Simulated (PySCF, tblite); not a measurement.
**C3H6Al2Cl2O: geometry, infrared bands and NMR shifts**

What infrared bands and NMR shifts should C3H6Al2Cl2O (`O=C/C=[CH]/[AlH-]1[Cl+][AlH2-][Cl+]1`) show?

The runs use tblite 0.8.0 and PySCF 2.14.0, with density-fitted response routines of our own; the level of theory stands in each step. All values are computed, except where a source is named. Atoms count from 0, in the outputs and in this text.

**1. Starting geometry**

14 atoms, charge 0, multiplicity 1; geometry from: force field or distance geometry start.

Bonds of the start (Å): O0–C1 1.26, C1–C2 1.46, C2–C3 1.32, C3–Al4 1.95, Al4–Cl5 2.18, Cl5–Al6 2.22, Al6–Cl7 2.21, Cl7–Al4 2.23, C1–H8 1.08, C2–H9 1.09, C3–H10 1.11, Al4–H11 1.60, Al6–H12 1.58, Al6–H13 1.59.

**2. Optimising the geometry with GFN2-xTB**

The job: settings as JSON, then the geometry in Å.

```
{"job": {"kind": "relax", "xc": "GFN2-xTB", "basis": "xTB"}, "charge": 0, "multiplicity": 1}
O     -4.340900     0.826300    -0.780000
C     -3.499800    -0.084800    -0.552800
C     -2.115400     0.334100    -0.372700
C     -1.117300    -0.494900    -0.133100
Al     0.662000     0.269700     0.075400
Cl     2.087800    -0.858300     1.284800
Al     3.656400    -0.244400    -0.163100
Cl     2.035900    -0.038200    -1.656200
H     -3.805800    -1.119600    -0.477000
H     -1.897500     1.397700    -0.453500
H     -1.318100    -1.578200    -0.037800
H      0.626900     1.822900     0.472300
H      4.719100    -1.364600    -0.495200
H      4.305800     1.131900     0.291800
```

Started as:

```sh
$ OMP_NUM_THREADS=1 python probes_run.py task.json out
```

This one command runs all jobs of the session in turn.

Standard output:

```text
step      E/eV     max force
  0    -677.66264    4.413
  1    -677.75285    4.657
  2    -677.88616    0.634
  3    -677.92058    0.539
  4    -677.96126    0.374
  5    -677.97263    0.336
  6    -678.00710    0.471
  7    -678.02015    0.348
  8    -678.03429    0.261
  9    -678.04411    0.267
 10    -678.05188    0.302
 11    -678.05636    0.204
 12    -678.05957    0.151
 13    -678.06267    0.145
 14    -678.06571    0.182
 15    -678.06835    0.152
 16    -678.07107    0.139
 17    -678.07447    0.216
 18    -678.07869    0.251
 19    -678.08305    0.214
 20    -678.08619    0.119
 21    -678.08778    0.103
 22    -678.08891    0.117
 23    -678.09060    0.130
 24    -678.09320    0.153
 25    -678.09644    0.168
 26    -678.09917    0.109
 27    -678.10106    0.127
 28    -678.10268    0.137
 29    -678.10486    0.128
 30    -678.10807    0.161
 31    -678.11197    0.150
 32    -678.11539    0.123
 33    -678.11756    0.105
 34    -678.11900    0.099
 35    -678.12019    0.096
 36    -678.12123    0.102
 37    -678.12210    0.075
 38    -678.12277    0.074
 39    -678.12341    0.071
 40    -678.12428    0.126
 41    -678.12567    0.162
 42    -678.12769    0.154
 43    -678.12978    0.102
 44    -678.13119    0.084
 45    -678.13210    0.098
 46    -678.13286    0.092
 47    -678.13348    0.070
 48    -678.13394    0.056
 49    -678.13428    0.056
 50    -678.13456    0.052
 51    -678.13483    0.041
 52    -678.13508    0.051
 53    -678.13529    0.049
 54    -678.13563    0.061
 55    -678.13622    0.082
 56    -678.13719    0.097
 57    -678.13849    0.099
 58    -678.13995    0.085
 59    -678.14144    0.099
 60    -678.14299    0.124
 61    -678.14464    0.124
 62    -678.14612    0.137
 63    -678.14739    0.113
 64    -678.14850    0.078
 65    -678.14922    0.070
 66    -678.14964    0.053
 67    -678.15009    0.069
 68    -678.15058    0.061
 69    -678.15147    0.065
 70    -678.15177    0.064
 71    -678.15203    0.045
 72    -678.15220    0.027
 73    -678.15228    0.018
 74    -678.15232    0.019
 75    -678.15236    0.019
 76    -678.15241    0.018
 77    -678.15249    0.021
 78    -678.15255    0.019
 79    -678.15260    0.016
 80    -678.15264    0.018
 81    -678.15271    0.019
 82    -678.15278    0.019
 83    -678.15283    0.015
 84    -678.15285    0.012
 85    -678.15286    0.009
```

The steps of the relaxation: (not every step is listed)

| step | energy from step 0 (eV) | largest force (eV/Å) |
| --- | --- | --- |
| 0 | 0.0000 | 4.4127 |
| 1 | -0.0902 | 4.6575 |
| 2 | -0.2235 | 0.6342 |
| 3 | -0.2579 | 0.5392 |
| 4 | -0.2986 | 0.3740 |
| 5 | -0.3100 | 0.3360 |
| 6 | -0.3445 | 0.4708 |
| 7 | -0.3575 | 0.3479 |
| 8 | -0.3717 | 0.2612 |
| 15 | -0.4057 | 0.1522 |
| 22 | -0.4263 | 0.1168 |
| 29 | -0.4422 | 0.1284 |
| 36 | -0.4586 | 0.1021 |
| 43 | -0.4671 | 0.1021 |
| 50 | -0.4719 | 0.0519 |
| 57 | -0.4759 | 0.0992 |
| 64 | -0.4859 | 0.0776 |
| 71 | -0.4894 | 0.0446 |
| 78 | -0.4899 | 0.0186 |
| 80 | -0.4900 | 0.0185 |
| 81 | -0.4901 | 0.0189 |
| 82 | -0.4901 | 0.0190 |
| 83 | -0.4902 | 0.0152 |
| 84 | -0.4902 | 0.0116 |
| 85 | -0.4902 | 0.0094 |

Close pairs (by a distance rule), those that changed most:

| bond | before (Å) | after (Å) | change (Å) |
| --- | --- | --- | --- |
| Al4–H11 | 1.603 | 1.534 | -0.069 |
| O0–C1 | 1.261 | 1.205 | -0.056 |
| Al6–H13 | 1.588 | 1.539 | -0.049 |
| Al6–H12 | 1.579 | 1.540 | -0.039 |
| C3–Al4 | 1.948 | 1.980 | +0.032 |
| Cl5–Al6 | 2.221 | 2.192 | -0.029 |
| C1–H8 | 1.082 | 1.110 | +0.028 |
| Al6–Cl7 | 2.213 | 2.186 | -0.027 |

The final coordinates are the input of the step that follows.

**3. Vibrational analysis with GFN2-xTB**

The job: settings as JSON, then the geometry in Å.

```
{"job": {"kind": "ir", "xc": "GFN2-xTB", "basis": "xTB"}, "charge": 0, "multiplicity": 1}
O     -4.396124     0.437086    -0.739566
C     -3.400610    -0.226554    -0.599902
C     -2.063741     0.304942    -0.334149
C     -0.967520    -0.457810    -0.170074
Al     0.635148     0.658103     0.155919
Cl     2.120556    -0.262872     1.482155
Al     3.562100    -0.383112    -0.164847
Cl     2.081706     0.510792    -1.502766
H     -3.435793    -1.333739    -0.667828
H     -1.993632     1.386737    -0.268524
H     -1.128151    -1.534876    -0.247659
H      0.549244     2.146226     0.518927
H      3.734278    -1.866737    -0.541566
H      4.701860     0.621341     0.082663
```

Standard output:

```text
mode    cm-1     km/mol
  1      18.2      3.29
  2      31.9      1.86
  3      70.6      2.19
  4      80.2      0.41
  5     108.3      2.06
  6     123.4      0.58
  7     188.5      2.66
  8     204.5      4.07
  9     255.2      0.24
 10     284.4      8.59
 11     332.4     15.83
 12     369.6     68.77
 13     371.5      9.23
 14     384.7      6.13
 15     416.0     33.65
 16     499.6      4.82
 17     512.5     60.56
 18     612.7    308.82
 19     621.4    440.75
 20     655.0    271.49
 21     699.4    111.96
 22     755.1    350.97
 23     926.1      5.09
 24    1030.2     17.52
 25    1054.1    118.97
 26    1160.2     20.90
 27    1263.6      0.73
 28    1370.2     20.22
 29    1584.4      4.67
 30    1741.7    400.88
 31    1807.3     96.06
 32    1826.3    222.77
 33    1840.8    238.25
 34    2742.7    115.89
 35    2942.2     20.52
 36    3004.7     25.13
```

The strongest bands and the atoms that carry them (share of the mass-weighted mode):

| cm⁻¹ | km/mol | atoms |
| --- | --- | --- |
| 613 | 308.8 | H11 66 % |
| 621 | 440.8 | H11 35 %, H12 19 %, H13 19 % |
| 655 | 271.5 | H10 21 %, C3 15 %, H9 14 %, C2 11 % |
| 755 | 351.0 | H12 47 %, H13 46 % |
| 1054 | 119.0 | C2 31 %, C1 30 %, H10 21 % |
| 1742 | 400.9 | C1 60 %, O0 39 % |
| 1826 | 222.8 | H13 59 %, H12 31 % |
| 1841 | 238.2 | H11 92 % |

**4. Shielding tensors: PBE0/pcSseg-1**

Same as in step 3 but for these lines:

```diff
@@ -1,2 +1,2 @@
-{"job": {"kind": "ir", "xc": "GFN2-xTB", "basis": "xTB"}, "charge": 0, "multiplicity": 1}
+{"job": {"kind": "nmr", "xc": "PBE0", "basis": "pcSseg-1"}, "charge": 0, "multiplicity": 1}
 O     -4.396124     0.437086    -0.739566
```

With the program's defaults for keys left out, this is: GIAO PBE0/pcSseg-1 NMR shielding, non-relativistic, gas phase.

Standard output:

```text
coarse grid: 14560 points
cycle   1  E = -1597.5088653231  dE =  1.003e+00  |g| = 7.721e-01  |ddm| = 3.534e+00
cycle   2  E = -1597.1418534588  dE =  3.670e-01  |g| = 1.564e+00  |ddm| = 2.572e+00
cycle   3  E = -1597.6281773198  dE = -4.863e-01  |g| = 1.748e-01  |ddm| = 2.044e+00
cycle   4  E = -1597.6345505729  dE = -6.373e-03  |g| = 7.332e-02  |ddm| = 2.240e-01
cycle   5  E = -1597.6357448460  dE = -1.194e-03  |g| = 2.766e-02  |ddm| = 8.319e-02
cycle   6  E = -1597.6359294966  dE = -1.847e-04  |g| = 7.438e-03  |ddm| = 2.748e-02
cycle   7  E = -1597.6359425120  dE = -1.302e-05  |g| = 2.057e-03  |ddm| = 7.495e-03
cycle   8  E = -1597.6359434030  dE = -8.910e-07  |g| = 5.353e-04  |ddm| = 2.766e-03
final grid: 124336 points
cycle   9  E = -1597.6902211470  dE = -2.101e-05  |g| = 1.105e-02  |ddm| = 2.240e-02
cycle  10  E = -1597.6901489232  dE =  7.222e-05  |g| = 2.201e-02  |ddm| = 2.550e-02
cycle  11  E = -1597.6902435713  dE = -9.465e-05  |g| = 1.657e-03  |ddm| = 1.909e-02
cycle  12  E = -1597.6902440557  dE = -4.845e-07  |g| = 3.425e-04  |ddm| = 1.756e-03
cycle  13  E = -1597.6902440852  dE = -2.948e-08  |g| = 8.843e-05  |ddm| = 3.795e-04
cycle  14  E = -1597.6902440868  dE = -1.567e-09  |g| = 3.805e-05  |ddm| = 9.451e-05
cycle  15  E = -1597.6902440871  dE = -3.456e-10  |g| = 1.112e-05  |ddm| = 3.809e-05
converged SCF energy = -1597.6902440871

GIAO shielding tensors (ppm)
atom      isotropic    diamagn.    paramagn.     s11        s22        s33       span
  0 O     -385.293     392.183    -777.476  -1081.198   -420.402    345.722   1426.920
  1 C      -10.466     247.384    -257.849    -93.066    -14.195     75.863    168.929
  2 C       25.035     257.940    -232.905   -101.647     39.046    137.706    239.353
  3 C       16.770     257.101    -240.331   -113.203    -16.649    180.163    293.366
  4 Al     424.438     796.781    -372.342    377.446    386.186    509.683    132.237
  5 Cl     926.801    1151.653    -224.852    837.596    944.169    998.637    161.041
  6 Al     411.905     794.882    -382.976    353.521    379.537    502.658    149.138
  7 Cl     924.815    1151.594    -226.779    832.417    945.904    996.124    163.707
  8 H       21.946      26.835      -4.888     20.803     21.337     23.700      2.897
  9 H       24.824      32.985      -8.161     19.745     23.739     30.989     11.244
 10 H       23.813      32.272      -8.459     18.960     25.315     27.163      8.203
 11 H       27.010      29.911      -2.901     23.486     24.611     32.932      9.445
 12 H       27.028      28.588      -1.559     23.958     24.072     33.054      9.095
 13 H       27.045      27.851      -0.806     23.901     24.112     33.122      9.221
```

It took 60 s on 1 thread of Arm Neoverse N1, shared host; peak memory 0.86 GiB.

The references, computed at this level on geometries of the same kind, shield at (ppm): ¹H TMS 31.72, ¹³C TMS 186.9, ¹⁷O H2O 336.1, ²⁷Al AlH4- 490.0, ³⁵Cl HCl 950. Their shielding less the atom's gives the shift. The references are single molecules in the gas phase, so shifts against H2O, NH3, PH3, H3PO4 or CFCl3 are not on the usual liquid scales and can be off by tens of ppm. Shifts against hydride references such as AlH4− lie on their own scale. Atoms listed in one row are averaged.

| atoms | environment | σ (ppm) | δ (ppm) |
| --- | --- | --- | --- |
| C1 | aldehyde carbonyl carbon | -10.5 | 197.4 |
| C3 | β carbon of a C=C–C=O unit | 16.8 | 170.2 |
| C2 | α carbon of a C=C–C=O unit | 25.0 | 161.9 |
| H8 | hydrogen on an aldehyde carbonyl carbon | 21.95 | 9.77 |
| H10 | hydrogen on a β carbon of a C=C–C=O unit | 23.81 | 7.90 |
| H9 | hydrogen on an α carbon of a C=C–C=O unit | 24.82 | 6.89 |
| H11 | hydrogen on an aluminium bonded to C, 2 Cl, in a 4-membered ring | 27.01 | 4.71 |
| H12 | hydrogen on an aluminium bonded to 2 Cl, in a 4-membered ring | 27.03 | 4.69 |
| H13 | hydrogen on an aluminium bonded to 2 Cl, in a 4-membered ring | 27.05 | 4.67 |
| O0 | aldehyde oxygen | -385.3 | 721.4 |
| Al6 | aluminium bonded to 2 Cl, 2 H, in a 4-membered ring | 411.9 | 78.1 |
| Al4 | aluminium bonded to C, 2 Cl, H, in a 4-membered ring | 424.4 | 65.5 |
| Cl5, Cl7 | chlorine bonded to 2 Al, in a 4-membered ring | 926 | 24 |

The run also stored atomic charges by several schemes (e):

| atoms | Mulliken | IAO | Hirshfeld | ESP fit |
| --- | --- | --- | --- | --- |
| O0 | -0.35 | -0.38 | -0.22 | -0.42 |
| C1 | 0.28 | 0.25 | 0.12 | 0.31 |
| C2 | -0.23 | -0.17 | -0.05 | 0.03 |
| C3 | -0.38 | -0.45 | -0.17 | -0.45 |
| Al4 | 0.89 | 0.78 | 0.39 | 0.64 |
| Cl5, Cl7 | -0.32 | -0.23 | -0.02 | -0.19 |
| Al6 | 0.71 | 0.66 | 0.36 | 0.74 |

Mayer bond orders: O0–C1 1.98, C1–C2 1.04, C2–C3 1.74, C3–Al4 0.83, Al4–Cl5 0.55, Cl5–Al6 0.54, Al6–Cl7 0.55, Cl7–Al4 0.54.

**5. Results**

```
                                                                quantity                                   value
                               strongest single infrared mode (GFN2-xTB)                    621 cm⁻¹, 441 km/mol
                                            zero-point energy (GFN2-xTB)                           45.6 kcal/mol
                                  ¹³C shifts against TMS (PBE0/pcSseg-1)                 197.4, 170.2, 161.9 ppm
                                   ¹H shifts against TMS (PBE0/pcSseg-1)  9.77, 7.90, 6.89, 4.71, 4.69, 4.67 ppm
                                  ¹⁷O shifts against H2O (PBE0/pcSseg-1)                               721.4 ppm
                               ²⁷Al shifts against AlH4- (PBE0/pcSseg-1)                          78.1, 65.5 ppm
³⁵Cl shifts against HCl (PBE0/pcSseg-1, means over atoms taken as alike)                                  24 ppm
```

Relaxing lowered the energy by 0.490 eV in 85 steps; the close pair that moved most is Al4–H11, from 1.603 to 1.534 Å. No mode is imaginary among the 36: a minimum at this level. The strongest single mode, at 621 cm⁻¹, has its largest shares on H11, H12 and H13 (the list is cut at 3 atoms). GFN2-xTB is a fitted tight-binding method: band positions and strengths are rough. Its intensities can rank the bands wrongly. C1 (aldehyde carbonyl carbon) lies farthest downfield among carbon, at 197.4 ppm; the double bond to the heteroatom, with no lone-pair donor beside it, deshields it most. The most deshielded hydrogen is H8 (hydrogen on an aldehyde carbonyl carbon), at 9.77 ppm: deshielded by the polar, anisotropic C=O bond. At PBE0/pcSseg-1: The widest tensor belongs to O0: span 1427 ppm, with a paramagnetic part of -777 ppm.
